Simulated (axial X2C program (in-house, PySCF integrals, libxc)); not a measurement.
**MnO: bond curves with and without spin–orbit coupling**

What are the state, bond length, wavenumber and bond energy of MnO, and what does spin–orbit coupling change?

Method: all-electron X2C, Mn dyall-cv3z, O dyall-av3z; program: an in-house X2C program for linear molecules on PySCF integrals.

All values are calculated.

### 1 The job

task.json reads:

```json
{"zs": [25, 8], "q": 0, "bas": ["dyall-cv3z", "dyall-av3z"], "levels": ["PBE0", "HF", "PBE"], "cc": true, "r0": 1.62, "thr": -2.0, "nmax": 90, "npts": 10, "nst": 2, "ntry": 6}
```

Keys: zs atomic numbers; q charge; bas basis sets; levels methods (HF also brings MP2); cc coupled cluster on or off; r0 starting distance in Å; thr threshold in hartree for freezing inner shells (an s shell follows its p shell); nmax most natural virtual spinors; npts points asked for on the curve; nst determinants followed; ntry starts of the search.

Command:

```bash
python so2c.py task.json out
```

Spin-free means the one-electron spin-free X2C Hamiltonian; two-component (2c) means X2C with spin–orbit coupling and atomic mean-field two-electron Coulomb and Gaunt terms. Basis: Mn dyall-cv3z contracted to [9s10p6d3f2g], O dyall-av3z contracted to [7s6p3d2f]; Gaussian nuclei, density fitting. Masses: Mn 54.938 u, O 15.995 u.

Notation: σ, π±, δ± give the projection m of an orbital's angular momentum (0, ±1, ±2), α and β its spin, Λ and M_S the sums; ω is the projection of a spinor's total angular momentum and Ω the sum. Logs are in hartree.

The results follow Hamiltonian by Hamiltonian and level by level.

### 2 Search for the lowest determinant

Determinants are compared with PBE0 at 1.620 Å.

Spin-free determinants:

```json
{"ΔE (eV)": "0.00", "state": "M_S = 5/2, Λ = 0", "open shells": "beyond closed shells: σα, π+α, π-α, δ+α, δ-α"}
{"ΔE (eV)": "1.47", "state": "M_S = 3/2, Λ = 0", "open shells": "beyond closed shells: σβ, π+α, π-α, δ+α, δ-α"}
{"ΔE (eV)": "1.53", "state": "M_S = 3/2, Λ = 1", "open shells": "beyond closed shells: π+α, δ+α, δ-α"}
{"ΔE (eV)": "1.54", "state": "M_S = 5/2, Λ = 1", "open shells": "beyond closed shells: 2 × σα, π+α, δ+α, δ-α"}
{"ΔE (eV)": "2.20", "state": "M_S = 3/2, Λ = 1", "open shells": "beyond closed shells: σα, π-α, δ+α, δ+β, δ-α"}
{"ΔE (eV)": "2.79", "state": "M_S = 7/2, Λ = 1", "open shells": "beyond closed shells: 2 × σα, 2 × π+α, π+β, 2 × π-α, δ+α, δ-α"}
{"ΔE (eV)": "2.91", "state": "M_S = 5/2, Λ = 1", "open shells": "beyond closed shells: 2 × π+α, π+β, 2 × π-α, δ+α, δ-α"}
```

Two-component determinants:

```
ΔE (eV)    state                                        open shells
   0.00  Ω = 5/2                      excess of +ω over −ω: ω = 5/2
   1.47  Ω = 3/2        excess of +ω over −ω: 2 × ω = -1/2, ω = 5/2
   1.51  Ω = 1/2  excess of +ω over −ω: ω = -1/2, ω = -3/2, ω = 5/2
   1.52  Ω = 3/2   excess of +ω over −ω: ω = 1/2, ω = -3/2, ω = 5/2
   1.55  Ω = 7/2         excess of +ω over −ω: 2 × ω = 1/2, ω = 5/2
   2.19  Ω = 9/2    excess of +ω over −ω: ω = 1/2, ω = 3/2, ω = 5/2
   2.22  Ω = 3/2                      excess of +ω over −ω: ω = 3/2
```

### 3 PBE0, spin-free

State followed: M_S = 5/2, Λ = 0 (beyond closed shells: σα, π+α, π-α, δ+α, δ-α). The scan is laid around 1.630 Å, a first estimate of the minimum, and this SCF restarts from the orbitals of the search.

The SCF at the reference distance of 1.630 Å:

```text
spin-free X2C-1e  PBE0
basis functions 162  fitting functions 881  grid points 5073
iter        total energy     max residual
   1      -1233.238799026     1.24e+00
   2      -1233.580877204     9.70e-03
   3      -1233.581770303     8.75e-03
   4      -1233.581794589     4.43e-03
   5      -1233.581896927     3.02e-03
   6      -1233.581933980     1.31e-03
   7      -1233.581939377     1.62e-04
   8      -1233.581939702     7.75e-05
   9      -1233.581939913     3.45e-05
  10      -1233.581939919     8.09e-06
converged
one-electron -1829.41936896  Coulomb 591.82786981  exact exchange -14.88752549  xc functional -46.03263440  nuclear repulsion 64.92971913
```

Along the bond, energies from the lowest point:

```csv
R (Å),E (eV),μ (D),HOMO (eV),LUMO (eV),iterations
1.418,1.1389,-3.25,-6.45,-2.16,38
1.483,0.4600,-3.88,-6.59,-2.23,30
1.532,0.1748,-4.31,-6.69,-2.31,29
1.581,0.0331,-4.70,-6.75,-2.53,28
1.630,0.0000,-5.04,-6.75,-2.73,10
1.687,0.0613,-5.34,-6.74,-2.91,28
1.744,0.1972,-5.54,-6.72,-3.05,26
1.817,0.4385,-5.67,-6.69,-3.15,27
1.907,0.7844,-5.71,-6.65,-3.18,26
2.038,1.3118,-5.79,-6.55,-3.09,25
```

Dipoles are positive if O is the positive end.

Outer orbitals at the reference distance:

| symmetry | occupied | ε (eV) | atomic character |
| --- | --- | --- | --- |
| σα | yes | -24.05 | 77% O s, 10% Mn d, 7% Mn p |
| σβ | yes | -24.02 | 77% O s, 9% Mn d, 8% Mn p |
| π+α | yes | -10.86 | 77% Mn d, 21% O p |
| π-α | yes | -10.86 | 77% Mn d, 21% O p |
| σα | yes | -10.31 | 62% Mn d, 31% O p, 5% O s |
| δ+α | yes | -10.07 | 99% Mn d |
| δ-α | yes | -10.07 | 99% Mn d |
| σβ | yes | -9.33 | 76% O p, 16% Mn d, 4% O s |
| π-β | yes | -8.01 | 76% O p, 20% Mn d, 3% Mn p |
| π+β | yes | -8.01 | 76% O p, 20% Mn d, 3% Mn p |
| σα | yes | -6.85 | 47% Mn s, 33% O p, 11% Mn d |
| π-α | yes | -6.75 | 66% O p, 21% Mn d, 11% Mn p |
| π+α | yes | -6.75 | 66% O p, 21% Mn d, 11% Mn p |
| σα | no | -2.73 | 34% Mn p, 29% O p, 19% Mn s |
| σβ | no | -2.38 | 63% Mn s, 11% Mn d, 10% Mn p |
| δ+β | no | -0.89 | 99% Mn d |
| δ-β | no | -0.89 | 99% Mn d |

PBE0 fields in the half plane through the axis: z from -2.4 to 3.9 Å across, distance from the axis 0.15 to 2.25 Å upwards; Mn lies at z = 0 and O at z = 1.630 Å; the ELF is damped to zero where the density is low.

log10 density (e/bohr³). Ten even steps from ' ' (-5.19 ) to '@' (1.39 ):
```
....::::::::----------::::::::::::......    
..::::::------------------------::::......  
..::::------================------::::....  
::::----==========================----::....
::::----====++++++++++++++++++++====--::::..
::----====++++******************++==----::..
::----====++**##%%##****######****++==--::..
::----====**##%%@@%%##**##%%%%##**++==--::..
```

ELF. Ten even steps from '0' (0.00 ) to '9' (0.86 ):
```
0001234443100000000000
0013566654211100000000
0024666554222221100000
0134565432224444210000
0123444321136776521000
0112223553138999742000
0000015898349999852000
0000017787558119963100
```

Re = 1.623 Å, ωe = 876 cm⁻¹, ωexe = 6.64 cm⁻¹, Be = 0.5165 cm⁻¹, De = 4.02 eV, μ = -4.99 D.

### 4 HF, spin-free

Output at 1.630 Å:

```text
spin-free X2C-1e  HF
basis functions 162  fitting functions 881  grid points 5073
iter        total energy     max residual
   1      -1232.211881995     2.05e-01
   2      -1232.253616429     3.16e-02
   3      -1232.265270761     9.77e-02
   4      -1232.277652373     3.54e-02
   5      -1232.293338107     4.55e-02
   6      -1232.297799624     3.73e-02
   7      -1232.299845704     4.50e-03
   8      -1232.300085913     3.94e-03
   9      -1232.300144090     9.31e-04
  10      -1232.300159553     2.97e-04
  11      -1232.300163924     2.58e-04
  12      -1232.300164813     1.25e-04
  13      -1232.300165068     4.03e-05
  14      -1232.300165109     1.50e-05
  15      -1232.300165114     5.76e-06
  16      -1232.300165114     1.49e-06
converged
one-electron -1828.82444612  Coulomb 591.46271907  exact exchange -59.86815720  xc functional 0.00000000  nuclear repulsion 64.92971913
```

No constants are quoted: too few points lie around the minimum for a second fit to confirm the first.

### 5 PBE, spin-free

Output at 1.630 Å:

```text
spin-free X2C-1e  PBE
basis functions 162  fitting functions 881  grid points 5073
iter        total energy     max residual
   1      -1233.594832830     6.82e-02
   2      -1233.598443939     4.43e-02
   3      -1233.602716851     8.60e-03
   4      -1233.603236887     6.41e-03
   5      -1233.603457581     4.87e-03
   6      -1233.603539950     5.52e-04
   7      -1233.603543078     3.03e-04
   8      -1233.603543603     5.70e-05
   9      -1233.603543622     2.10e-05
  10      -1233.603543627     3.79e-06
converged
one-electron -1829.40253221  Coulomb 591.76029556  exact exchange 0.00000000  xc functional -60.89102610  nuclear repulsion 64.92971913
```

Re = 1.621 Å, ωe = 917 cm⁻¹, ωexe = 4.85 cm⁻¹, Be = 0.5178 cm⁻¹, De = 5.45 eV, μ = -4.23 D.

### 6 Correlated methods, spin-free

Correlated methods: 13 electrons correlated (frozen shells, counted by type: Mn 3 s, 2 p; O 1 s), 261 virtual spinors in MP2, 89 natural virtuals in coupled cluster.

Output of the correlated part at 1.630 Å:

```text
correlated 13  virtual 261  natural virtual 89  E(MP2) -0.349291575  MP2 remainder -0.019387025
iter   CCSD correlation   residual
   1     -0.333143532   1.40e-01
   2     -0.344147290   8.75e-02
   3     -0.357115757   6.34e-02
   4     -0.363002430   3.69e-02
   5     -0.365618978   1.63e-02
   6     -0.366166227   6.34e-03
   7     -0.366298620   2.70e-03
   8     -0.366358329   1.42e-03
   9     -0.366301598   7.94e-04
  10     -0.366344209   4.57e-04
  11     -0.366337252   2.07e-04
  12     -0.366341226   9.02e-05
  13     -0.366336993   4.71e-05
  14     -0.366334130   2.12e-05
  15     -0.366333374   9.48e-06
  16     -0.366333073   4.97e-06
  17     -0.366333054   2.64e-06
(T) -0.015994736  T1 0.1099  D1 0.3435  max T2 0.071
```

T1 in the output is the amplitude norm over the root of the electron number; divide by √2 for the Lee–Taylor value.

MP2: No constants are quoted: the reference is strongly spin-contaminated.

CCSD: Re = 1.668 Å, ωe = 717 cm⁻¹, ωexe = 6.26 cm⁻¹, Be = 0.4888 cm⁻¹, De = 2.83 eV. T1 at Re = 0.075 (Lee–Taylor, the printed value over √2).

CCSD(T): Re = 1.651 Å, ωe = 763 cm⁻¹, ωexe = 7.31 cm⁻¹, Be = 0.499 cm⁻¹, De = 3.06 eV. T1 at Re = 0.076 (Lee–Taylor, the printed value over √2).

### 7 A higher determinant, spin-free

State: M_S = 3/2, Λ = 0 (beyond closed shells: σβ, π+α, π-α, δ+α, δ-α).

Output at the reference distance:

```text
spin-free X2C-1e  PBE0
basis functions 162  fitting functions 881  grid points 5073
iter        total energy     max residual
   1      -1233.184455361     1.22e+00
   2      -1233.526250009     1.02e-02
   3      -1233.527054547     9.96e-03
   4      -1233.527302081     6.02e-03
   5      -1233.527376915     2.93e-03
   6      -1233.527399568     1.39e-04
   7      -1233.527400208     1.14e-04
   8      -1233.527401045     9.73e-05
   9      -1233.527401544     3.16e-05
  10      -1233.527401564     1.21e-05
  11      -1233.527401567     2.83e-06
converged
one-electron -1829.09640948  Coulomb 591.48856857  exact exchange -14.86442692  xc functional -45.98485287  nuclear repulsion 64.92971913
```

```
R (Å)  E above the lowest PBE0 point (eV)
1.418                               2.399
1.483                               1.770
1.532                               1.534
1.581                               1.451
1.630                               1.484
1.687                               1.624
1.744                               1.819
1.817                               2.083
1.907                               2.403
```

No constants are quoted: the solution changes its character somewhere along the scan, so the fit is set aside.

### 8 The spin-free curves together

Energy (eV) of the followed determinant, spin-free, from each level's lowest point:

```
R (Å)   PBE0     HF  MP2 (spin-contaminated)   CCSD  CCSD(T)    PBE
1.418  1.139  3.007                    1.045    n/a      n/a  1.174
1.483  0.460  1.953                    0.632  0.611    0.541  0.474
1.532  0.175  1.356                    0.409  0.292    0.240  0.178
1.581  0.033  0.896                    0.236  0.105    0.070  0.032
1.630  0.000  0.551                    0.113  0.015    0.000  0.000
1.687  0.061  0.272                    0.027  0.000    0.009  0.072
1.744  0.197  0.100                    0.000  0.053    0.086  0.229
1.817  0.439  0.000                    0.036  0.185    0.247  0.513
1.907  0.784  0.014                    0.165    n/a      n/a  0.934
2.038  1.312  0.204                    0.461    n/a      n/a  1.596
```

(Continued in part 2 of 2.)

Cost: 13 timed runs behind this (inputs of 2 atoms) needed 2.5 to 41 s of wall time each (median 5.8 s), on one thread of Arm Neoverse V2. The hosts were shared with other jobs.
